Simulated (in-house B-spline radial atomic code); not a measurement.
# Mc³³⁺: excited configurations in jj coupling

How much energy does it take to promote electrons of Mc³³⁺ to other shells? Each configuration is solved by itself and compared with the reference.

Method: Dirac-Hartree-Fock, average of configuration, Fermi nucleus, basis-set limit. Code: in-house B-spline radial atomic code version 1.

## (1) What is computed

* element: moscovium (Z = 115)
* charge: +33
* electrons: 82
* configuration: 1s2 2s2 2p6 3s2 3p6 3d10 4s2 4p6 4d10 4f14 5s2 5p6 5d10 5f-2 6s2
* Hamiltonian: Dirac-Coulomb
* nucleus: Fermi, rms radius 6.104 fm

In configurations, a minus sign after the shell means j = l − 1/2 and a plus sign j = l + 1/2; the count of electrons follows.

The configuration is taken from the isoelectronic series, and need not be the lowest at this charge.

Settings, as recorded:

```ini
Z = 115
electrons = 82.0
configuration = 1s2 2s2 2p6 3s2 3p6 3d10 4s2 4p6 4d10 4f14 5s2 5p6 5d10 5f-2 6s2
hamiltonian = dirac
method = hf
spin_polarised = False
nucleus = fermi
rms_radius = 6.103572572549927
mass_number = 290
atomic_mass = 290.196235
speed_of_light = 137.035999084
```

From the earlier run of the reference: total energy -50475.001503 hartree. Levels, eight at most:

```csv
orbital,occupation,energy (eV),<r> (bohr)
4f7/2,8,-2115.70,0.2422
5s1/2,2,-1855.33,0.4216
5p1/2,2,-1731.72,0.4261
5p3/2,4,-1445.24,0.4973
5d3/2,4,-1258.26,0.5105
5d5/2,6,-1210.08,0.5295
5f5/2,2,-993.02,0.5506
6s1/2,2,-966.85,0.7355
```

## (2) Run with 1s2 2s2 2p6 3s2 3p6 3d10 4s2 4p6 4d10 4f-5 4f+8 5s2 5p6 5d10 5f-1 5f+1 6s2 7g-1

Changes to the settings of step 1:

```diff
@@ -2,3 +2,3 @@
 electrons = 82.0
-configuration = 1s2 2s2 2p6 3s2 3p6 3d10 4s2 4p6 4d10 4f14 5s2 5p6 5d10 5f-2 6s2
+configuration = 1s2 2s2 2p6 3s2 3p6 3d10 4s2 4p6 4d10 4f-5 4f+8 5s2 5p6 5d10 5f-1 5f+1 6s2 7g-1
 hamiltonian = dirac
```

Main fields of the result record, rounded:

```text
{
  "status": "converged",
  "iterations": 9,
  "energy [hartree]": {"total": -50408.9566597, "kinetic": 74484.4447208, "nuclear": -138762.31303, "coulomb": 14530.9192836, "exact_exchange": -662.007634383},
  "breit [hartree]": {"gaunt": 98.45076, "retardation": -9.840416, "frequency_dependence": -2.867876},
  "qed [hartree]": {"uehling": -38.0439, "wichmann_kroll": 2.433981},
  "recoil [hartree]": 0.04431151,
  "orbitals [hartree, bohr; first row names the columns]": [
    ["name", "occ", "eps", "<r>"],
    ["1s1/2", 2.0, -7646.6542, 0.0093174],
    ["2s1/2", 2.0, -1614.7167, 0.038164],
    ["2p1/2", 2.0, -1575.8003, 0.029338],
    ["2p3/2", 4.0, -1110.845, 0.043268],
    ["3s1/2", 2.0, -468.29496, 0.10159],
    ["3p1/2", 2.0, -448.95392, 0.09363],
    ["3p3/2", 4.0, -335.11858, 0.11828],
    ["3d3/2", 4.0, -304.74149, 0.10074],
    ["3d5/2", 6.0, -286.20499, 0.10736],
    ["4s1/2", 2.0, -164.27306, 0.21713],
    ["4p1/2", 2.0, -154.6064, 0.21231],
    ["4p3/2", 4.0, -121.15936, 0.25518],
    ["4d3/2", 4.0, -106.10238, 0.24589],
    ["4d5/2", 6.0, -100.94413, 0.25687],
    ["4f5/2", 5.0, -81.557976, 0.23534],
    ["4f7/2", 8.0, -80.027357, 0.24044],
    ["5s1/2", 2.0, -69.617761, 0.41883],
    ["5p1/2", 2.0, -65.008263, 0.42293],
    ["5p3/2", 4.0, -54.354714, 0.49302],
    ["5d3/2", 4.0, -47.315079, 0.50518],
    ["5d5/2", 6.0, -45.680931, 0.52357],
    ["5f5/2", 1.0, -37.551335, 0.54238],
    ["5f7/2", 1.0, -37.156614, 0.55002],
    ["6s1/2", 2.0, -36.289764, 0.72779],
    ["7g7/2", 1.0, -13.371056, 1.6033]
  ],
  "sum_r [bohr^k]": {"-1": 1207.811, "1": 22.71099, "2": 12.00179},
  "energy_minus_base [hartree]": 66.0448432
}
```

Run time: 0.83 s. Hardware: 1 thread, shared host.

energy_minus_base is the energy less that of the reference run.

## (3) Configuration 1s2 2s2 2p6 3s2 3p6 3d10 4s2 4p6 4d10 4f14 5s2 5p6 5d10 5f+2 6s2

Settings, as recorded:

```ini
Z = 115
electrons = 82.0
configuration = 1s2 2s2 2p6 3s2 3p6 3d10 4s2 4p6 4d10 4f14 5s2 5p6 5d10 5f+2 6s2
hamiltonian = dirac
method = hf
spin_polarised = False
nucleus = fermi
rms_radius = 6.103572572549927
mass_number = 290
atomic_mass = 290.196235
speed_of_light = 137.035999084
```

Result record:

```text
{
  "status": "converged",
  "iterations": 9,
  "energy [hartree]": {"total": -50474.19742, "kinetic": 74541.6064594, "nuclear": -139050.891496, "coulomb": 14704.0522542, "exact_exchange": -668.964637551},
  "breit [hartree]": {"gaunt": 98.49354, "retardation": -9.84247, "frequency_dependence": -2.865026},
  "qed [hartree]": {"uehling": -38.0369, "wichmann_kroll": 2.433542},
  "recoil [hartree]": 0.04429106,
  "orbitals [hartree, bohr; first row names the columns]": [
    ["name", "occ", "eps", "<r>"],
    ["1s1/2", 2.0, -7644.0871, 0.0093173],
    ["2s1/2", 2.0, -1612.0492, 0.038163],
    ["2p1/2", 2.0, -1573.1607, 0.029337],
    ["2p3/2", 4.0, -1108.1604, 0.043266],
    ["3s1/2", 2.0, -465.56664, 0.10161],
    ["3p1/2", 2.0, -446.2455, 0.093648],
    ["3p3/2", 4.0, -332.42459, 0.11833],
    ["3d3/2", 4.0, -302.08628, 0.10081],
    ["3d5/2", 6.0, -283.48419, 0.1074],
    ["4s1/2", 2.0, -162.01733, 0.2176],
    ["4p1/2", 2.0, -152.39633, 0.21282],
    ["4p3/2", 4.0, -119.09483, 0.25606],
    ["4d3/2", 4.0, -104.13191, 0.24683],
    ["4d5/2", 6.0, -98.87871, 0.25812],
    ["4f5/2", 6.0, -79.342713, 0.23699],
    ["4f7/2", 8.0, -77.837238, 0.24212],
    ["5s1/2", 2.0, -68.208935, 0.4215],
    ["5p1/2", 2.0, -63.574701, 0.42579],
    ["5p3/2", 4.0, -53.184239, 0.49719],
    ["5d3/2", 4.0, -46.060052, 0.51043],
    ["5d5/2", 6.0, -44.62091, 0.52922],
    ["5f7/2", 2.0, -36.093546, 0.55886],
    ["6s1/2", 2.0, -35.541811, 0.73533]
  ],
  "sum_r [bohr^k]": {"-1": 1210.32, "1": 21.50698, "2": 9.311719},
  "energy_minus_base [hartree]": 0.804082942
}
```

Wall time 0.68 s (1 thread, shared host).

Radial density 4πr²n(r) and radial functions P(r) = rR(r):

```csv
r (bohr),4πr²n,5f7/2,6s1/2
0.00109,95.56,0.0000,0.2199
0.00165,134.4,0.0000,0.2501
0.00248,175.3,0.0000,0.2661
0.00373,207.6,0.0000,0.2524
0.00561,216.1,0.0001,0.1874
0.00844,196.5,0.0004,0.0511
0.0127,177.4,0.0017,-0.1499
0.0191,201.1,0.0072,-0.3362
0.0287,234.6,0.0277,-0.3298
0.0433,205.0,0.0955,0.0280
0.0651,213.5,0.2749,0.4772
0.0979,228.0,0.6167,0.2530
0.147,163.0,0.9406,-0.5900
0.222,181.7,0.6521,-0.2437
0.334,86.22,-0.5572,0.9397
0.502,60.73,-1.5321,-0.2035
0.755,18.04,-1.0556,-1.4902
1.14,0.8748,-0.2154,-0.5556
1.71,0.002193,-0.0087,-0.0314
2.57,3.864e-08,0.0000,-0.0001
```

Clear maxima of the radial density (full grid of the record): 0.0056, 0.029, 0.080, 0.22 bohr.

X-ray form factor of the spherical density:

```csv
sinθ/λ (1/Å),f (electrons)
0,82.000
0.1,81.319
0.2,79.344
0.3,76.260
0.4,72.341
0.6,63.236
0.8,54.231
1,46.581
1.4,35.811
1.8,28.705
2.5,20.093
4,12.477
6,7.950
```

## (4) 1s2 2s2 2p6 3s2 3p6 3d10 4s2 4p6 4d10 4f14 5s2 5p6 5d10 5f-1 5f+1 6s2

Changes to the settings of step 3:

```diff
@@ -2,3 +2,3 @@
 electrons = 82.0
-configuration = 1s2 2s2 2p6 3s2 3p6 3d10 4s2 4p6 4d10 4f14 5s2 5p6 5d10 5f+2 6s2
+configuration = 1s2 2s2 2p6 3s2 3p6 3d10 4s2 4p6 4d10 4f14 5s2 5p6 5d10 5f-1 5f+1 6s2
 hamiltonian = dirac
```

Result record:

```text
{
  "status": "converged",
  "iterations": 9,
  "energy [hartree]": {"total": -50474.5766205, "kinetic": 74542.6480198, "nuclear": -139053.873541, "coulomb": 14705.3596389, "exact_exchange": -668.710737865},
  "breit [hartree]": {"gaunt": 98.50213, "retardation": -9.842439, "frequency_dependence": -2.864767},
  "qed [hartree]": {"uehling": -38.03676, "wichmann_kroll": 2.433533},
  "recoil [hartree]": 0.04429051,
  "orbitals [hartree, bohr; first row names the columns]": [
    ["name", "occ", "eps", "<r>"],
    ["1s1/2", 2.0, -7644.06, 0.0093173],
    ["2s1/2", 2.0, -1612.0207, 0.038163],
    ["2p1/2", 2.0, -1573.1329, 0.029337],
    ["2p3/2", 4.0, -1108.131, 0.043266],
    ["3s1/2", 2.0, -465.54146, 0.10161],
    ["3p1/2", 2.0, -446.23419, 0.093651],
    ["3p3/2", 4.0, -332.39138, 0.11833],
    ["3d3/2", 4.0, -302.09152, 0.10081],
    ["3d5/2", 6.0, -283.43765, 0.1074],
    ["4s1/2", 2.0, -161.99822, 0.2176],
    ["4p1/2", 2.0, -152.38412, 0.21281],
    ["4p3/2", 4.0, -119.07422, 0.25606],
    ["4d3/2", 4.0, -104.1225, 0.24687],
    ["4d5/2", 6.0, -98.854317, 0.25809],
    ["4f5/2", 6.0, -79.35823, 0.23696],
    ["4f7/2", 8.0, -77.79425, 0.24216],
    ["5s1/2", 2.0, -68.195819, 0.42153],
    ["5p1/2", 2.0, -63.607426, 0.42596],
    ["5p3/2", 4.0, -53.148065, 0.49722],
    ["5d3/2", 4.0, -46.150291, 0.51048],
    ["5d5/2", 6.0, -44.545465, 0.52935],
    ["5f5/2", 1.0, -36.475656, 0.55057],
    ["5f7/2", 1.0, -36.065272, 0.55905],
    ["6s1/2", 2.0, -35.536566, 0.73542]
  ],
  "sum_r [bohr^k]": {"-1": 1210.346, "1": 21.50067, "2": 9.303821},
  "energy_minus_base [hartree]": 0.424882385
}
```

It took 0.68 s on 1 thread, shared host.

## (5) All configurations in order

| net move | configuration | energy above the reference (eV) | largest <r> (bohr) |
| --- | --- | --- | --- |
| 5f5/2 → 5f7/2 | 1s2 2s2 2p6 3s2 3p6 3d10 4s2 4p6 4d10 4f14 5s2 5p6 5d10 5f-1 5f+1 6s2 | 11.562 | 0.735 |
| 2×5f5/2 → 2×5f7/2 | 1s2 2s2 2p6 3s2 3p6 3d10 4s2 4p6 4d10 4f14 5s2 5p6 5d10 5f+2 6s2 | 21.880 | 0.735 |
| 4f5/2, 5f5/2 → 5f7/2, 7g7/2 | 1s2 2s2 2p6 3s2 3p6 3d10 4s2 4p6 4d10 4f-5 4f+8 5s2 5p6 5d10 5f-1 5f+1 6s2 7g-1 | 1797.17 | 1.60 |

At the bottom stands 5f5/2 → 5f7/2 (11.562 eV), at the top 4f5/2, 5f5/2 → 5f7/2, 7g7/2 (1797.17 eV). Koopmans' estimate of the ionisation threshold is 966.85 eV; 1 configuration exceeds it by over 2 % and could autoionise. Two partly filled shells share a symmetry and can mix in the average, which may lower the energy, for: 4f5/2, 5f5/2 → 5f7/2, 7g7/2. These are averages over configurations, without correlation, not spectroscopic levels.
